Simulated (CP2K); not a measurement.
# Cl3HSi (SiHCl3) at IPEA1-xTB

We compute a single-point energy of Cl3HSi (SiHCl3). 

Program for the calculation: CP2K 2026.2.

### 1 The system as given

Cl3HSi has 5 atoms, charge 0, and is taken as a singlet. SMILES: `[H][Si](Cl)(Cl)Cl`. The shape comes from GFN2-xTB, which is rough for such elements, and wasn't checked as a minimum.

Bond lengths: Si1–Cl3 2.010 Å, Si1–Cl4 2.010 Å, Si1–Cl5 2.010 Å, Si1–H2 1.451 Å. Angles: Cl3–Si1–Cl4 109.7°, Cl3–Si1–Cl5 109.5°, Cl4–Si1–Cl5 109.7°, H2–Si1–Cl3 109.3°, H2–Si1–Cl4 109.4°, H2–Si1–Cl5 109.3°.

### 2 A single-point energy at IPEA1-xTB

File calc.inp:

```
&GLOBAL
  PROJECT calc
  RUN_TYPE ENERGY
  PRINT_LEVEL MEDIUM
&END GLOBAL

&FORCE_EVAL
  METHOD QS
  &DFT
    &QS
      METHOD XTB
      EPS_DEFAULT 1.0E-10
      &XTB
        GFN_TYPE TBLITE
        &TBLITE
          METHOD IPEA1
        &END TBLITE
        CHECK_ATOMIC_CHARGES F
      &END XTB
    &END QS
    &POISSON
      PERIODIC NONE
      POISSON_SOLVER ANALYTIC
    &END POISSON
    &SCF
      SCF_GUESS MOPAC
      EPS_SCF 1.0E-07
      MAX_SCF 91
      ADDED_MOS 4
      &DIAGONALIZATION
        ALGORITHM STANDARD
      &END DIAGONALIZATION
      &MIXING
        METHOD DIRECT_P_MIXING
        ALPHA 0.4
      &END MIXING
    &END SCF
    &PRINT
      &MOMENTS
        PERIODIC F
        REFERENCE COM
        MAX_MOMENT 1
      &END MOMENTS
      &MO ON
        ENERGIES T
        OCCUPATION_NUMBERS T
        NDIGITS 6
        &EACH
          QS_SCF 0
        &END EACH
        ADD_LAST NUMERIC
      &END MO
      &HIRSHFELD OFF
      &END HIRSHFELD
    &END PRINT
  &END DFT
  &SUBSYS
    &CELL
      ABC 10.8 11.3 10.1
      PERIODIC NONE
    &END CELL
    &COORD
      SCALED T
      Si   0.45656852   0.49962743   0.46165941
      H    0.45740185   0.49823186   0.60526634
      Cl   0.63185000   0.50046372   0.39489406
      Cl   0.36815000   0.64545133   0.39798119
      Cl   0.36902407   0.35454867   0.39473366
    &END COORD
  &END SUBSYS
&END FORCE_EVAL
```

Started as:

```bash
$ OMP_NUM_THREADS=1 cp2k.psmp -i calc.inp > calc.out 2>&1
```

Standard output:

```text
CP2K| version string:                                       CP2K version 2026.2
 CP2K| Input file name                                                  calc.inp

[... 61 lines left out ...]
 xTB| tblite SCC mixer min weight:                                     1.000E+00
[... 121 lines left out ...]
  Step     Update method      Time    Convergence         Total energy    Change
[... 16 lines left out ...]
  Repulsive potential energy:                                   0.05688933675995
[... 2 lines left out ...]
  Non-self consistent dispersion energy:                       -0.00247877529480
[... 4 lines left out ...]
  Total energy:                                               -15.83825588399979
[... 13 lines left out ...]
 TB_DIPOLE| Ref. Point [Bohr]       9.31461237      10.67761387       7.84576011
[... 2 lines left out ...]
 TB_DIPOLE| Derivative [a.u.]       0.00000000       0.00000000       0.00000000
[... 46 lines left out ...]
 -------------------------------------------------------------------------------
```

It took 0.27 s on 1 thread of Arm Neoverse V1, shared host.

### 3 What came out

At IPEA1-xTB:

| quantity | value |
| --- | --- |
| total energy | -15.83826 Eh |
| dipole moment (from atomic charges alone) | 0.92 D |
| HOMO energy | -13.08 eV |
| LUMO energy | -4.85 eV |
| HOMO–LUMO gap | 8.23 eV |

**Reading.** Mulliken charges run from -0.11 on Cl3 to +0.33 on Si1.
